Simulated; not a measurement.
**PaSb (rocksalt): which electronic and magnetic state is lowest**

Which start takes PaSb (rocksalt) lowest in energy? The start comes from a prototype table, not from a measured structure.

Method: DFT r²SCAN, scalar-relativistic, plane waves, PAW.

4 further runs of the same task are left out: 4 that didn't finish.

### Step 1. The system as given

Symmetry: Fm-3m, No. 225, cubic system. Conventional cell: a = 6.163 Å, b = 6.163 Å, c = 6.163 Å, α = 90.00°, β = 90.00°, γ = 90.00°. Around Pa (site symmetry m-3m) lie 6 Sb at 3.08 Å. Sb (site symmetry m-3m) is surrounded by 6 Pa at 3.08 Å.

Structure file:

```cif
data_structure
_symmetry_space_group_name_H-M 'P 1'
_symmetry_Int_Tables_number 1
_cell_length_a 4.3581
_cell_length_b 4.3581
_cell_length_c 4.3581
_cell_angle_alpha 60.000
_cell_angle_beta 60.000
_cell_angle_gamma 60.000
_cell_volume 58.53
loop_
_atom_site_label
_atom_site_type_symbol
_atom_site_fract_x
_atom_site_fract_y
_atom_site_fract_z
_atom_site_occupancy
Pa1 Pa 0.50000 0.50000 0.50000 1
Sb1 Sb 0.00000 0.00000 0.00000 1
```

An earlier run at r²SCAN left this cell at 29.264 Å³/atom and 0.00 GPa (10×10×10 mesh), metallic, no moment left.

### Step 2. No spin polarisation

The input, input.yaml:

```yaml
crystal:
  lattice:
    - [0.0, 3.0816111874, 3.0816111874]
    - [3.0816111874, 0.0, 3.0816111874]
    - [3.0816111874, 3.0816111874, 0.0]
  atoms:
    - { symbol: Pa, position: [0.5, 0.5, 0.5] }
    - { symbol: Sb, position: [0.0, 0.0, 0.0] }
basis:
  ecutwfc: 500
  ecutrho_ratio: 4
kpoints:
  mp_grid: { grid: [10, 10, 10] }
hamiltonian:
  xc: r2scan
scf:
  occupations: { method: gaussian, width: 0.05 }
output:
  forces: true
  stress: true
  eigenvalues: true
```

Started as:

```bash
dft run input.yaml --threads 2 --pin off --max-ram 3072MiB --backend cpu --events-out ev --progress --plain --runs-dir out
```

The program printed, cut to the lines that bear on the results:

```text
Warning: RAYON_NUM_THREADS=2 ignored (pool sized by the plan → 2); use --threads N
band count auto-derived: 24 (N_el = 28.0; filled up to band 14; 18 by the electrons, moments and atoms)
[...]
Pseudopotentials: kind: paw
Pseudopotential: Pa, paw, valence charge 13, recommended cutoff 500 eV (meta_gga), Pa.paw
Pseudopotential: Sb, paw, valence charge 15, recommended cutoff 500 eV (meta_gga), Sb.paw
Functional definition: r2SCAN
[...]
Crystal: 2 atoms, lattice volume = 58.528 Å³
Basis set: ecut = 500 eV, 1459 PW (Γ), exchange–correlation on 128×128×128 points (64 copies of the dense FFT grid, shifted against one another)
Bands: 24, of which v1, the nominal top of the filled ones, is band 14 counted from 1 (13 counted from 0)
[...]
SCF iter  12: F=-20157.793415 eV  HF=-20157.793415 eV  |F-HF|=6.42e-9  |Δ(HF+E_count)|=   1.38e-7  Δρ=3.50e-6  dr2=1.01e-8  dr2_τ=7.35e-11  ethr=1.13e-10  ⟨swp⟩=5.9  Hψ=4659  notcnv=0
[...]
SCF converged after 12 iterations
Free energy (F): -20157.793415 eV
[...]
E sigma→0 (E₀):  -20157.792393 eV
Entropy (-TS):   -0.002043 eV (-1.021 meV/atom)
Fermi energy:    13.990124 eV
[...]
--- Forces (eV/Å), atoms counted from 1 ---
  atom   1  Pa     0.00000000     0.00000000     0.00000000
  atom   2  Sb    -0.00000000    -0.00000000     0.00000000
[...]
--- Stress (GPa, compression-positive) ---
       -0.000017      -0.000000      -0.000000
       -0.000000      -0.000017       0.000000
        0.000000      -0.000000      -0.000017
  P = ⅓ Tr σ = -0.0000 GPa (-0.000 kbar)
--- Band table (eV; the first three rows and the last of 47) ---
[... band rows left out ...]
[...]
```

Run time: 10 s. Hardware: 2 threads of Arm Neoverse V2, shared host; peak memory 0.5 GiB.

This gives: volume 29.264 Å³/atom, pressure 0.00 GPa, no gap.

### Step 3. Antiferromagnetic, doubled cell, propagation vector (0, 0, 1/2)

The input, input.yaml:

```yaml
crystal:
  lattice:
    - [0.0, 3.0816111874, 3.0816111874]
    - [3.0816111874, 0.0, 3.0816111874]
    - [6.1632223748, 6.1632223748, 0.0]
  atoms:
    - { symbol: Pa, position: [0.5, 0.5, 0.25], spin: 2.0 }
    - { symbol: Sb, position: [0.0, 0.0, 0.0] }
    - { symbol: Pa, position: [0.5, 0.5, 0.75], spin: -2.0 }
    - { symbol: Sb, position: [0.0, 0.0, 0.5] }
basis:
  ecutwfc: 500
  ecutrho_ratio: 4
kpoints:
  mp_grid: { grid: [10, 10, 5] }
hamiltonian:
  xc: r2scan
scf:
  occupations: { method: gaussian, width: 0.05 }
output:
  forces: true
  stress: true
  eigenvalues: true
  populations: true
  write_density: true
  write_potential: true
  elf: true
  volumetric_format: npy
magnetization:
  spin_polarized: true
```

Started as:

```bash
dft run input.yaml --threads 2 --pin off --max-ram 3072MiB --backend cpu --events-out ev --progress --plain --runs-dir out
```

The program printed:

```text
Warning: RAYON_NUM_THREADS=2 ignored (pool sized by the plan → 2); use --threads N
Pa: projections on atomic orbitals take those of the free atom [Xe 4f14 5d10] 5f2 6s2 6p6 6d1 7s2, of charge +0.00 (hamiltonian.pseudopotentials.projection_atoms); the dataset's partial waves leave at most 6.5e-5 of an orbital's norm unspanned inside its sphere
band count auto-derived: 46 (N_el = 56.0; filled up to band 28; 36 by the electrons, moments and atoms)
Engine: dft, aarch64-unknown-linux-gnu
[... 4 set-up lines as earlier in the session ...]
  parameter k0 = 0.174
  parameter k1 = 0.065
  parameter a1 = 4.9479
  exchange = r2scan_x(k0 = k0, k1 = k1, a1 = a1)
  correlation = r2scan_c
Crystal: 4 atoms, lattice volume = 117.056 Å³
Basis set: ecut = 500 eV, 2935 PW (Γ), exchange–correlation on 128×128×256 points (64 copies of the dense FFT grid, shifted against one another)
Bands: 46, of which v1, the nominal top of the filled ones, is band 28 counted from 1 (27 counted from 0)
Symmetry: 12 space group operations
Space group: R-3m (ITA 166), of the structure as read, at distance tolerance 4.9e-5 Å
Magnetic group: BNS 166.102 (UNI 1332), of the structure as read, at distance tolerance 4.9e-5 Å
k-points: 58 of 500
Non-local potential: Pa, projectors of the file, l = 0: 3, l = 1: 2, l = 2: 2, l = 3: 3
Non-local potential: Sb, projectors of the file, l = 0: 2, l = 1: 2, l = 2: 2, l = 3: 2
PAW form: soft (Blöchl's): semilocal exchange-correlation on the pseudo side does not see the compensation charge
PAW frozen core: Pa, regenerated for the run's functional (the file was generated under x = pbe(κ = 0.804, μ = 0.2195149727645171), c = pbe(β = 0.06672455060314922))
PAW frozen core: Sb, regenerated for the run's functional (the file was generated under x = pbe(κ = 0.804, μ = 0.2195149727645171), c = pbe(β = 0.06672455060314922))
PAW one-centre angular grid: Pa, 2702 points (default); XC on 160 Gauss nodes
PAW one-centre angular grid: Sb, 590 points (default); XC on 160 Gauss nodes
Initial density: superposition of atomic densities (chi_scale 0.1, normalization cell)
Starting moments: Σ|m| = 4 μB on 2 of 4 sites
Starting magnetic order: antiferromagnet; a translation exchanges its spin sublattices: spin-degenerate at every k-point
Initial wavefunctions: pseudopotential atomic-orbital guess
Functional: x = r2scan, c = r2scan; τ floored in thin density (d = 2e-4 eV/Å³)
SCF iter   1: F=—  HF=-40315.457720 eV  |F-HF|=—  |Δ(HF+E_count)|=         —  Δρ=2.83e-2 (↑2.83e-2 ↓2.83e-2)  dr2=1.86e0  dr2_τ=3.22e-2  dr2_m=5.91e-1  M=0.000 μB ∫|m|=1.942 μB  β_m=0.30  ethr=3.10e-3  ⟨swp⟩=6.0  Hψ=11404  notcnv=0  defer=2
Mixer restart at iter 1: flushing history
preconditioner: auto → Kerker (q_TF=auto, 2.413 Å⁻¹)  [metal: Δε(μ)=0.003 eV  Ē_g=5.583 eV  σ=0.050 eV  W_gap=0.03  n_scr=28 (ndim 8)  ℏωp=15.3 eV  f_vac=0.000  D(μ)=6.86/eV (n_scr^D=60)]
spin=Collinear: Kerker preconditioning applied to the charge; magnetization (m = ρ↑ − ρ↓) channel mixes plain (no charge-response kernel on spin).
SCF iter   2: F=—  HF=-40315.600482 eV  |F-HF|=—  |Δ(HF+E_count)|=   1.43e-1  Δρ=2.18e-2 (↑2.18e-2 ↓2.18e-2)  dr2=1.10e0  dr2_τ=5.65e-3  dr2_m=3.52e-1  M=0.000 μB ∫|m|=1.792 μB  β_m=0.30  ethr=3.10e-3  ⟨swp⟩=2.0  Hψ=3580  notcnv=0  defer=559  κ⁻¹=1.0e0(r=1)
SCF iter   3: F=—  HF=-40315.459478 eV  |F-HF|=—  |Δ(HF+E_count)|=   1.41e-1  Δρ=4.09e-3 (↑4.09e-3 ↓4.09e-3)  dr2=4.53e-2  dr2_τ=8.04e-4  dr2_m=6.84e-3  M=0.000 μB ∫|m|=1.480 μB  β_m=0.30  ethr=1.96e-3  ⟨swp⟩=3.1  Hψ=4488  notcnv=0  defer=559  κ⁻¹=3.3e-2(r=2)
SCF iter   4: F=—  HF=-40315.482557 eV  |F-HF|=—  |Δ(HF+E_count)|=   2.31e-2  Δρ=2.87e-3 (↑2.87e-3 ↓2.87e-3)  dr2=2.29e-2  dr2_τ=1.17e-4  dr2_m=1.58e-3  M=0.000 μB ∫|m|=1.442 μB  β_m=0.30  ethr=8.10e-5  ⟨swp⟩=4.3  Hψ=4832  notcnv=0  defer=444  κ⁻¹=5.1e-4(r=3)
SCF iter   5: F=—  HF=-40315.606814 eV  |F-HF|=—  |Δ(HF+E_count)|=   1.24e-1  Δρ=2.55e-3 (↑2.55e-3 ↓2.55e-3)  dr2=9.94e-3  dr2_τ=2.81e-4  dr2_m=3.95e-3  M=0.000 μB ∫|m|=1.636 μB  β_m=0.30  ethr=4.09e-5  ⟨swp⟩=2.1  Hψ=4913  notcnv=0  defer=441  κ⁻¹=1.8e-4(r=4)
SCF iter   6: F=—  HF=-40315.636006 eV  |F-HF|=—  |Δ(HF+E_count)|=   2.92e-2  Δρ=2.38e-3 (↑2.38e-3 ↓2.38e-3)  dr2=6.73e-3  dr2_τ=1.07e-4  dr2_m=3.47e-3  M=0.000 μB ∫|m|=1.766 μB  β_m=0.30  ethr=1.78e-5  ⟨swp⟩=2.0  Hψ=4905  notcnv=0  defer=440  κ⁻¹=1.1e-4(r=5)
SCF iter   7: F=—  HF=-40315.633137 eV  |F-HF|=—  |Δ(HF+E_count)|=   2.87e-3  Δρ=2.37e-3 (↑2.37e-3 ↓2.37e-3)  dr2=6.89e-3  dr2_τ=1.10e-4  dr2_m=3.37e-3  M=0.000 μB ∫|m|=1.747 μB  β_m=0.30  ethr=1.20e-5  ⟨swp⟩=1.0  Hψ=2668  notcnv=0  defer=440  κ⁻¹=7.3e-7(r=6)
SCF iter   8: F=—  HF=-40315.679522 eV  |F-HF|=—  |Δ(HF+E_count)|=   4.64e-2  Δρ=1.71e-3 (↑1.71e-3 ↓1.71e-3)  dr2=3.45e-3  dr2_τ=6.71e-5  dr2_m=1.98e-3  M=0.000 μB ∫|m|=2.110 μB  β_m=0.30  ethr=1.20e-5  ⟨swp⟩=2.0  Hψ=4898  notcnv=0  defer=440  κ⁻¹=3.4e-7(r=7)
SCF iter   9: F=—  HF=-40315.703669 eV  |F-HF|=—  |Δ(HF+E_count)|=   2.41e-2  Δρ=1.26e-3 (↑1.26e-3 ↓1.26e-3)  dr2=4.02e-4  dr2_τ=5.97e-5  dr2_m=1.48e-3  M=0.000 μB ∫|m|=2.518 μB  β_m=0.30  ethr=6.15e-6  ⟨swp⟩=3.0  Hψ=6212  notcnv=0  defer=450  κ⁻¹=1.3e-7(r=8)
[... 9 lines left out ...]
SCF iter  17: F=—  HF=-40315.571507 eV  |F-HF|=—  |Δ(HF+E_count)|=         —  Δρ=2.12e-3 (↑2.12e-3 ↓2.12e-3)  dr2=5.61e-3  dr2_τ=3.60e-4  dr2_m=1.80e-3  M=0.000 μB ∫|m|=1.146 μB  ethr=8.93e-5  ⟨swp⟩=2.8  Hψ=4387  notcnv=0  defer=396
Mixer restart at iter 17: flushing history
SCF iter  18: F=—  HF=-40315.706637 eV  |F-HF|=—  |Δ(HF+E_count)|=         —  Δρ=8.22e-5 (↑8.22e-5 ↓8.22e-5)  dr2=2.89e-6  dr2_τ=2.57e-7  dr2_m=5.79e-6  M=0.000 μB ∫|m|=2.535 μB  β_m=0.30  ethr=1.29e-8  ⟨swp⟩=3.5  Hψ=4883  notcnv=0  defer=419
SCF iter  19: F=—  HF=-40315.706644 eV  |F-HF|=—  |Δ(HF+E_count)|=   6.17e-6  Δρ=7.13e-5 (↑7.13e-5 ↓7.13e-5)  dr2=2.61e-6  dr2_τ=4.75e-8  dr2_m=4.38e-6  M=0.000 μB ∫|m|=2.534 μB  β_m=0.30  ethr=5.16e-9  ⟨swp⟩=2.0  Hψ=3583  notcnv=0  defer=417  κ⁻¹=1.0e0(r=1)
SCF iter  20: F=—  HF=-40315.706653 eV  |F-HF|=—  |Δ(HF+E_count)|=   9.42e-6  Δρ=4.37e-5 (↑4.37e-5 ↓4.37e-5)  dr2=1.95e-6  dr2_τ=2.03e-8  dr2_m=1.55e-6  M=0.000 μB ∫|m|=2.532 μB  β_m=0.30  ethr=4.65e-9  ⟨swp⟩=2.0  Hψ=4292  notcnv=0  defer=417  κ⁻¹=1.4e-1(r=2)
SCF iter  21: F=—  HF=-40315.706659 eV  |F-HF|=—  |Δ(HF+E_count)|=   5.72e-6  Δρ=1.81e-5 (↑1.81e-5 ↓1.81e-5)  dr2=1.18e-6  dr2_τ=5.58e-9  dr2_m=1.53e-7  M=0.000 μB ∫|m|=2.529 μB  β_m=0.30  ethr=3.48e-9  ⟨swp⟩=2.0  Hψ=4298  notcnv=0  defer=417  κ⁻¹=1.0e-2(r=3)
SCF iter  22: F=—  HF=-40315.706661 eV  |F-HF|=—  |Δ(HF+E_count)|=   1.91e-6  Δρ=5.76e-6 (↑5.76e-6 ↓5.76e-6)  dr2=5.74e-8  dr2_τ=1.04e-9  dr2_m=1.18e-8  M=0.000 μB ∫|m|=2.527 μB  β_m=0.30  ethr=2.12e-9  ⟨swp⟩=2.7  Hψ=4449  notcnv=0  defer=417  κ⁻¹=1.3e-3(r=4)
iter 23 did not close the SCF: its close was put off for a magnetic moment that had not settled (scf_convergence_deferred on its scf_iter line)
SCF iter  23: F=-40315.706661 eV  HF=-40315.706661 eV  |F-HF|=1.52e-8  |Δ(HF+E_count)|=   7.83e-9  Δρ=4.38e-6 (↑4.38e-6 ↓4.38e-6)  dr2=3.36e-8  dr2_τ=3.79e-10  dr2_m=1.11e-8  M=0.000 μB ∫|m|=2.527 μB  β_m=0.30  ethr=1.02e-10  ⟨swp⟩=12.7  Hψ=19591  notcnv=0  κ⁻¹=1.0e-3(r=5)
SCF iter  24: F=-40315.706661 eV  HF=-40315.706661 eV  |F-HF|=8.84e-9  |Δ(HF+E_count)|=   3.30e-8  Δρ=1.91e-6 (↑1.91e-6 ↓1.91e-6)  dr2=9.74e-9  dr2_τ=5.98e-11  dr2_m=1.37e-9  M=0.000 μB ∫|m|=2.527 μB  ethr=6.00e-11  ⟨swp⟩=6.0  Hψ=13660  notcnv=0
SCF 1 converged in 24 iterations: F = -40315.706661 eV  dr2 = 9.74e-9
this state was not tested for a lower state beside it, because the mixer in use, unlike msr1, does not test its closes by its own steps (another_mixer; see scf.mixing.algorithm and scf.lower_state_search)
SCF converged after 24 iterations
Magnetization: 0.0000 μB (28.0000 up, 28.0000 down)
Absolute magnetization: 2.5341 μB (∫|ρ↑−ρ↓|, with the PAW one-centre terms)
Spin contamination: 1.0814 ħ² per cell (⟨S²⟩ above its minimum at these occupations)
Per-site moments (μB) at R_I (Å): [(0.9455311579453105, 1.2711646148025), (-1.4050210681604428e-18, 1.2711646148025), (-0.9455311579453105, 1.2711646148025), (6.6588341585609995e-18, 1.2711646148025)]
Free energy (F): -40315.706661 eV
Harris-Foulkes:  -40315.706661 eV  (|F-HF|=8.84e-9)
Internal energy: -40315.702636 eV  (E = F + TS)
E sigma→0 (E₀):  -40315.704648 eV
Entropy (-TS):   -0.004025 eV (-1.006 meV/atom)
Fermi energy:    14.016602 eV
--- Per-component energies (eV) ---
  E_band       = -293.717378
  E_kinetic    = 908.719933
  E_local      = -3971.344512  (includes V_loc(G=0)·N_el)
  E_nonlocal   = 1116.901697
  E_hartree    = 1718.276522
  E_xc         = -691.154922
  E_vxc        = -588.497369  (∫ρ·V_xc dr)
  E_paw        = -34185.029646  (= ΣΔE_a)
  E_vpaw       = -1229.334011  (= ΣTr[D̂ρ^β])
  E_aug_tail   = 0.000002  (compensation charges beyond the density's cutoff)
  E_vtau       = 33.280599  (kinetic-family band-sum trace: ∫τ·v_τ [+ j·A + Jᵃ·Aᵃ] dr)
  E_ewald      = -5213.477675
  E_core_change = 1.405964  (= ΣΔE_core)
  E_smearing   = -0.004025  (= −TS)
  E_closure    = -0.000000  (closes the sum)
  Σ components = -40315.706661   (vs F -40315.706661, Δ=0.00e0)
--- Forces (eV/Å), atoms counted from 1 ---
  atom   1  Pa     0.00000000     0.00000000     0.00000000
  atom   2  Sb    -0.00000000    -0.00000000     0.00000000
  atom   3  Pa     0.00000000     0.00000000    -0.00000000
  atom   4  Sb     0.00000000     0.00000000    -0.00000000
  max |Σ_I F_I| component: 1.01e-28 eV/Å
--- Stress (GPa, compression-positive) ---
        2.604345       1.019465      -1.019465
        1.019465       2.604345      -1.019465
       -1.019465      -1.019465       2.604345
  P = ⅓ Tr σ = 2.6043 GPa (26.043 kbar)
--- Band table (eV; the first three rows and the last of 116) ---
  k-point 0 ↑: bands = ["-29.7281", "-29.1684", "-15.4774", "-15.4774", "-15.4675", "-15.4675", "-15.4121", "-15.4121", "-15.4079", "-15.4079", "-15.4052", "-15.4046", "-6.1479", "-5.8295", "-5.8295", "-5.3781", "-5.3781", "-5.3618", "2.8056", "5.1095", "8.5798", "10.6495", "10.6495", "12.3616", "12.3616", "12.5196", "13.8881", "14.1567", "14.1567", "14.1661", "14.4779", "14.6590", "14.6590", "14.7256", "14.7256", "14.9360", "15.0555", "15.0555", "15.2849", "15.3985", "15.4819", "15.4819", "16.9416", "16.9416", "17.2366", "17.2760"]
  k-point 1 ↑: bands = ["-29.7281", "-29.1685", "-15.4765", "-15.4765", "-15.4684", "-15.4684", "-15.4117", "-15.4117", "-15.4084", "-15.4084", "-15.4052", "-15.4047", "-6.1178", "-5.8295", "-5.8295", "-5.4029", "-5.3781", "-5.3781", "2.9816", "4.7980", "8.9710", "10.7699", "10.7699", "12.0515", "12.1319", "12.1319", "13.7054", "14.0878", "14.2253", "14.2253", "14.4474", "14.4474", "14.6840", "14.6943", "14.6943", "14.9361", "15.2827", "15.2992", "15.2992", "15.3983", "15.5298", "15.5298", "16.6876", "16.6876", "16.9562", "17.1775"]
  k-point 2 ↑: bands = ["-29.7280", "-29.1686", "-15.4739", "-15.4739", "-15.4708", "-15.4708", "-15.4107", "-15.4107", "-15.4094", "-15.4094", "-15.4051", "-15.4048", "-6.0606", "-5.8295", "-5.8295", "-5.4777", "-5.3783", "-5.3783", "3.4640", "4.1369", "9.8845", "11.0137", "11.1136", "11.1136", "11.6233", "11.6233", "13.5823", "13.9255", "14.2601", "14.2601", "14.4223", "14.4223", "14.6140", "14.6140", "14.8789", "14.9364", "15.2785", "15.3980", "15.4741", "15.4741", "15.7107", "15.7107", "16.1974", "16.1974", "16.8574", "16.9588"]
  k-point 57 ↓: bands = ["-29.7172", "-29.1575", "-15.4753", "-15.4725", "-15.4655", "-15.4610", "-15.4098", "-15.4095", "-15.4089", "-15.4080", "-15.4009", "-15.4001", "-6.1482", "-6.0782", "-5.9262", "-5.6932", "-5.5842", "-5.3150", "4.3099", "4.5479", "9.5049", "10.1692", "10.9637", "11.2229", "11.2771", "11.3467", "13.6950", "13.7284", "14.1455", "14.4952", "14.5791", "14.5901", "14.7615", "14.8565", "14.9177", "15.1578", "15.2630", "15.3820", "15.4051", "15.4151", "16.5554", "16.5800", "16.9159", "16.9318", "17.7035", "18.0002"]
--- Löwdin populations: 4 sites ---
  site symbol       q [e]    m [muB]
     0     Pa     13.2250     1.2379
     1     Sb     14.7232     0.0000
     2     Pa     13.2250    -1.2379
     3     Sb     14.7232     0.0000
  spilling = 0.001851 (of n_electrons = 56.000000)
```

Wall time 60 s (2 threads of Arm Neoverse V2, shared host); peak memory 1.2 GiB.

This gives: volume 29.264 Å³/atom, pressure 2.60 GPa, a metal on this mesh, moments in the atoms' spheres Pa 0.95, -0.95 μB.

Spin moments on the atoms, as numbers (put along z; the direction is arbitrary without spin–orbit coupling):

```csv
atom,x (μB),y (μB),z (μB)
Pa1,0.00,0.00,0.95
Pa3,0.00,0.00,-0.95
```

Density in a lattice plane of the grid's cell (edges 4.36 and 8.72 Å, at 0.000 of the third edge), which holds Sb.

Ten even steps from ' ' (0.08 e/Å³) to '@' (23.23 e/Å³):
```
----..                  
                        
                        
                        
                        
                        
                        
                        
--                  ..--
@@==                  ==
----..                  
                        
                        
                        
                        
                        
                        
                        
--                  ..--
@@==                  ==
```
Columns run along the first of these edges and rows up along the second, over one cell in 12 and 20 even steps from the bottom left corner. Atoms in the plane (fractional): Sb at (0.00, 0.00), Sb at (0.00, 0.50).

ELF in the same plane.

Ten even steps from '0' (0.00) to '9' (0.60):
```
002697326963
544698312697
988998321259
689986322224
334443234443
642222368998
995212389988
579621389644
036962379620
003795259730
002697326963
544698312697
988998321259
689986322224
334443234443
642222368998
995212389988
579621389644
036962379620
003795259730
```
Columns run along the first of these edges and rows up along the second, over one cell in 12 and 20 even steps from the bottom left corner. Atoms in the plane (fractional): Sb at (0.00, 0.00), Sb at (0.00, 0.50).

Both are smooth fields of the valence electrons: close to the nuclei they are not physical.

Spin density (up less down) in a lattice plane of the grid's cell (edges 4.36 and 8.72 Å, at 0.000 of the third edge), which holds Sb.

Ten even steps from ' ' (-0.01 e/Å³) to '@' (0.01 e/Å³):
```
++++++++==============++
****##**==--::::::--==++
**####**++--::    ..::==
====++++==--::      ..::
::::::::::::::::::::::::
==::..      ::--==++++==
**==::..    ::--++**####
**++==--::::::--==**##**
++++==============++++++
++++++==++++++====++====
========++++++++++++++==
----::--++**######**++==
--::::--==**##@@@@%%##++
++++====++**##@@@@@@%%##
########################
++##%%@@@@@@##**++====++
--++##%%@@@@##**==--::::
--==++**######**++--::--
====++++++++++++++======
++====++====++++++==++++
```
Columns run along the first of these edges and rows up along the second, over one cell in 12 and 20 even steps from the bottom left corner. Atoms in the plane (fractional): Sb at (0.00, 0.00), Sb at (0.00, 0.50).

The highest ELF values outside the cores: 0.64 beside Sb, off the lines to its neighbours, 1.5 Å from Sb.

ELF in the plane through atom 1 (Pa) and two of its nearest Sb neighbours, 7.2 Å on a side, that atom in the middle and its first bond to the right.

Ten even steps from '0' (0.00) to '9' (0.78):
```
8658962475310135743687669
6002884464100014654992006
7214984564200024643785127
9899742476432346741489898
4677311367766677631135775
3344322234455444322223443
7667764211356421124676667
4434576324799884126754344
2001357458853588337531002
0000256469700079646520000
2001357338853588547531002
4434576214889974236754344
7666764211246531124677667
3443222234445544322234433
5775311367766677631137764
8989841476432346742479989
7215873464200024654894127
6002994564100014644882006
9667863475310135742698568
```
Atoms in the plane (Å from the middle): Pa (3.1, 3.1), Pa (-3.1, 3.1), Pa (0.0, 0.0), Pa (3.1, -3.1), Sb (0.0, 3.1), Sb (3.1, 0.0), Pa (-3.1, -3.1), Sb (-3.1, 0.0), Sb (0.0, -3.1).

(Part 1 of 4 ends here.)
